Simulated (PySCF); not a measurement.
# C8H9N: the cost of one run

Computed with PySCF 2.14.0 and routines of our own; the level stands in each step. Atoms count from 0.

## 1. The system as given

18 atoms, charge 0, multiplicity 1; geometry from: GFN2-xTB.

## 2. Magnetic properties: GIAO PBE/pcSseg-1

What the job is given:

```
{"job": {"kind": "mag", "xc": "PBE", "basis": "pcSseg-1", "isotopologues": 0}, "charge": 0, "multiplicity": 1}
C      2.072578     0.810625     0.430277
C      1.753394    -0.397426    -0.019478
C      0.532053    -0.769605    -0.718688
C      0.326012    -2.032786    -1.089481
C     -0.513455     0.288755    -0.981539
C     -1.318563     0.550834     0.264997
C     -1.507598     1.746485     0.816979
C     -1.904532    -0.600486     0.848126
N     -2.381823    -1.537854     1.303120
H      1.430635     1.667356     0.320357
H      3.004429     0.986225     0.940042
H      2.446429    -1.215377     0.132255
H      1.048450    -2.805142    -0.887347
H     -0.572575    -2.342092    -1.595559
H     -1.189702    -0.070533    -1.762242
H     -0.053407     1.217067    -1.322867
H     -2.100145     1.872188     1.707482
H     -1.080939     2.638086     0.388578
```

With the program's defaults for keys left out, this is: GIAO PBE/pcSseg-1 magnetisability, rotational g tensor and spin-rotation constants, non-relativistic, gas phase.

Started as:

```console
OMP_NUM_THREADS=1 python excited_run.py task.json out
```

This one command runs all jobs of the session in turn.

**Question.** How long does this first job take on 1 thread of Arm Neoverse V2, shared host, and how much memory does it need?

About 48 s, with a peak of 0.71 GiB.
